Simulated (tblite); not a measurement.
**NbHClO2F (SMILES [O]=[Nb]([OH])([F])[Cl]): GFN1-xTB**

Aim: the energy change on altering one bond length of NbHClO2F at GFN1-xTB, from 2 runs. 

The results are computed with tblite 0.8.0.

6 further runs of the same task are left out: 6 set aside as unsound or not needed.

### 1 The system as given

The species is NbHClO2F (6 atoms), meant as a singlet with charge 0. As SMILES, `[O]=[Nb]([OH])([F])[Cl]`. The coordinates come from a PBE0-D4/def2-TZVP relaxation. This is one conformer, not always the lowest.

Bond lengths: O1–Nb2 1.684 Å, Nb2–O3 1.874 Å, Nb2–F4 1.863 Å, Nb2–Cl5 2.296 Å, O3–H6 0.960 Å. Angles: O1–Nb2–O3 107.7°, O1–Nb2–F4 108.3°, O1–Nb2–Cl5 108.5°, O3–Nb2–F4 110.4°, O3–Nb2–Cl5 110.2°, F4–Nb2–Cl5 111.7°, Nb2–O3–H6 130.4°.

### 2 Energy and gradient at GFN1-xTB

The input, job.py:

```python
import json
import numpy as np
from tblite.interface import Calculator

symbols = ["O", "Nb", "O", "F", "Cl", "H"]
numbers = np.array([8, 41, 8, 9, 17, 1])
positions = np.array([  # bohr
    [-2.859345, -0.350922, 1.690738],
    [-0.594508, 0.078991, -0.503801],
    [2.512202, -0.750221, 0.980957],
    [-1.265361, -2.059613, -3.218959],
    [-0.616807, 4.247915, -1.704722],
    [2.902997, -1.287092, 2.668482],
])

xtb = Calculator("GFN1-xTB", numbers, positions, charge=0, uhf=0)
xtb.set("accuracy", 0.1)
xtb.add("spin-polarization", 1.0)
sp = xtb.singlepoint()

print(f"Total energy: {sp.get('energy') * 627.5095:.8f} kcal/mol")
eps = np.atleast_2d(sp.get("orbital-energies")) * 27.211386
occ = np.atleast_2d(sp.get("orbital-occupations"))
filled = occ.sum(axis=0) if eps.shape[0] == 1 else occ[0]
homo = np.nonzero(filled > 0.5)[0].max()
print("  MO   occupation   energy/eV")
for i in range(max(0, homo - 4), min(eps.shape[1], homo + 5)):
    print(f"{i + 1:4d} {filled[i]:10.4f} {eps[0, i]:12.4f}")
mu = sp.get("dipole") * 2.541746
print(f"Dipole moment: {np.linalg.norm(mu):.4f} D, components " + " ".join(f"{c:.4f}" for c in mu))
q = sp.get("charges")
g = sp.get("gradient")
print("atom     charge      dE/dx        dE/dy        dE/dz   (Eh/bohr)")
for i, s in enumerate(symbols):
    print(f"{s:<2}{i + 1:<3} {q[i]:9.4f} {g[i, 0]:12.7f} {g[i, 1]:12.7f} {g[i, 2]:12.7f}")
print(f"gradient norm {np.linalg.norm(g):.6f} Eh/bohr")
out = {k: np.asarray(sp.get(k)).tolist() for k in ("energy", "gradient", "charges", "dipole", "orbital-energies", "orbital-occupations")}
out.update(symbols=symbols, positions=(positions * 0.529177210903).tolist())
json.dump(out, open("results.json", "w"))
```

Command:

```console
$ python job.py
```

What it wrote:

```text
------------------------------------------------------------
  cycle        total energy    energy error   density error
------------------------------------------------------------
      1     -20.56310706895  -2.0631066E+01   7.8646909E-01
      2     -21.26707776479  -7.0397070E-01   2.6608681E-01
      3     -21.26735614385  -2.7837906E-04   2.1037126E-01
      4     -21.26026617318   7.0899707E-03   1.9974283E-01
      5     -21.25204252932   8.2236439E-03   2.1784300E-01
      6     -21.35390861853  -1.0186609E-01   2.3073886E-02
      7     -21.35469014239  -7.8152386E-04   2.0661930E-02
      8     -21.35549209693  -8.0195454E-04   7.3312995E-04
      9     -21.35547306840   1.9028528E-05   2.9596831E-03
     10     -21.35549024470  -1.7176300E-05   1.1129936E-03
     11     -21.35549264571  -2.4010099E-06   3.2197020E-04
     12     -21.35549282569  -1.7997960E-07   7.7602188E-05
     13     -21.35549283686  -1.1167643E-08   2.3112059E-05
     14     -21.35549283793  -1.0713208E-09   1.0580959E-06
------------------------------------------------------------

 total:                                   0.029 sec
Total energy: -13400.77463298 kcal/mol
  MO   occupation   energy/eV
  12     1.0000     -13.4501
  13     1.0000     -13.2750
  14     1.0000     -13.2601
  15     1.0000     -12.9232
  16     1.0000     -12.8328
  17     0.0000      -9.4474
  18     0.0000      -9.3288
  19     0.0000      -8.2976
  20     0.0000      -7.9148
Dipole moment: 3.4401 D, components 3.3146 -0.7363 0.5530
atom     charge      dE/dx        dE/dy        dE/dz   (Eh/bohr)
O 1     -0.5883   -0.0068055   -0.0031550    0.0054380
Nb2      1.6530   -0.0118490    0.0157472    0.0040305
O 3     -0.6705    0.0256365   -0.0091933    0.0119741
F 4     -0.4314   -0.0057573   -0.0180092   -0.0182874
Cl5     -0.3296   -0.0004731    0.0138449   -0.0030763
H 6      0.3668   -0.0007516    0.0007655   -0.0000789
gradient norm 0.047645 Eh/bohr
```

It took 0.54 s on 1 thread of Intel Xeon at 2.70GHz, shared host.

### 3 The distorted shape at the same level

The input, script.py:

```python
import json
import numpy as np
from ase import Atoms
from ase.units import Bohr
from tblite.ase import TBLite
from ase.units import kJ, mol as mol_
from ase.units import Debye

molecule = Atoms(["O", "Nb", "O", "F", "Cl", "H"], positions=Bohr * np.array([
    [-2.917966, -0.270390, 1.437605],
    [-0.653129, 0.159523, -0.756934],
    [2.453581, -0.669689, 0.727824],
    [-1.323982, -1.979080, -3.472092],
    [-0.675428, 4.328448, -1.957855],
    [2.902997, -1.287092, 2.668482],
]))
start = molecule.get_positions()

molecule.calc = TBLite(method="GFN1-xTB", charge=0, accuracy=0.1, spin_polarization=1.0)
print(f"E: {molecule.get_potential_energy() / (kJ / mol_):.6f} kJ/mol")
print(f"Dipole: {np.linalg.norm(molecule.get_dipole_moment()) / Debye:.4f} D")
for a, q in zip(molecule, molecule.get_charges()):
    print(f"{a.symbol}{a.index + 1} {q:+.4f}")
print("Forces (eV/angstrom):")
for a, F in zip(molecule, molecule.get_forces()):
    print(f"{a.symbol:<2} {F[0]:11.6f} {F[1]:11.6f} {F[2]:11.6f}")
json.dump(dict(energy=molecule.get_potential_energy(), forces=molecule.get_forces().tolist(), dipole=molecule.get_dipole_moment().tolist(), charges=molecule.get_charges().tolist(),
               symbols=molecule.get_chemical_symbols(), start=start.tolist(), final=molecule.positions.tolist()), open("results.json", "w"))
```

Command:

```console
$ python script.py
```

What it wrote:

```text
------------------------------------------------------------
  cycle        total energy    energy error   density error
------------------------------------------------------------
      1     -20.53256245599  -2.0586761E+01   7.8863800E-01
      2     -21.25858287939  -7.2602042E-01   2.6065631E-01
      3     -21.25673305649   1.8498229E-03   2.0792328E-01
      4     -21.25349420412   3.2388524E-03   1.9274946E-01
      5     -21.27078264895  -1.7288445E-02   1.8093186E-01
      6     -21.34188217027  -7.1099521E-02   1.2378314E-02
      7     -21.34175378790   1.2838237E-04   1.8735569E-02
      8     -21.34242340148  -6.6961358E-04   1.3918034E-03
      9     -21.34240893326   1.4468216E-05   2.7073854E-03
     10     -21.34242287232  -1.3939054E-05   1.2260444E-03
     11     -21.34242606347  -3.1911583E-06   2.0917179E-04
     12     -21.34242613748  -7.4010565E-08   5.8649073E-05
     13     -21.34242614408  -6.5994818E-09   1.8085230E-05
     14     -21.34242614475  -6.6540906E-10   1.0156222E-07
------------------------------------------------------------

 total:                                   0.031 sec
E: -56034.532133 kJ/mol
Dipole: 3.5271 D
O1 -0.5890
Nb2 +1.6491
O3 -0.6497
F4 -0.4319
Cl5 -0.3319
H6 +0.3534
Forces (eV/angstrom):
O     0.333860    0.163421   -0.281309
Nb    0.632983   -0.831435   -0.146077
O    -0.361666   -0.782288    3.294275
F     0.297878    0.920911    0.935333
Cl    0.027912   -0.703695    0.156047
H    -0.930968    1.233085   -3.958269
```

Run time: 0.75 s. Hardware: 1 thread of Intel Xeon at 2.70GHz, shared host.

### 4 Outcome

At GFN1-xTB:

| quantity | value |
| --- | --- |
| first shape: total energy | -21.35549 Eh |
| first shape: dipole moment | 3.44 D |
| first shape: HOMO energy | -12.83 eV |
| first shape: LUMO energy | -9.45 eV |
| first shape: HOMO–LUMO gap | 3.39 eV |
| first shape: largest force on an atom | 1.530 eV/Å |
| distorted shape: total energy | -21.34243 Eh |
| distorted shape: dipole moment | 3.53 D |
| distorted shape: largest force on an atom | 4.249 eV/Å |
| energy change with the O3–H6 bond stretched from 0.960 to 1.104 Å | 0.356 eV |

**Reading.** With the O3–H6 bond stretched from 0.960 to 1.104 Å the energy rises by 0.36 eV (34.3 kJ/mol). The first shape isn't relaxed at this level, so the change isn't measured from a minimum. The largest force (first shape) is 1.53 eV/Å: the shape isn't a stationary point for this species at this level. Mulliken charges (distorted shape) run from -0.65 on O3 to +1.65 on Nb2.
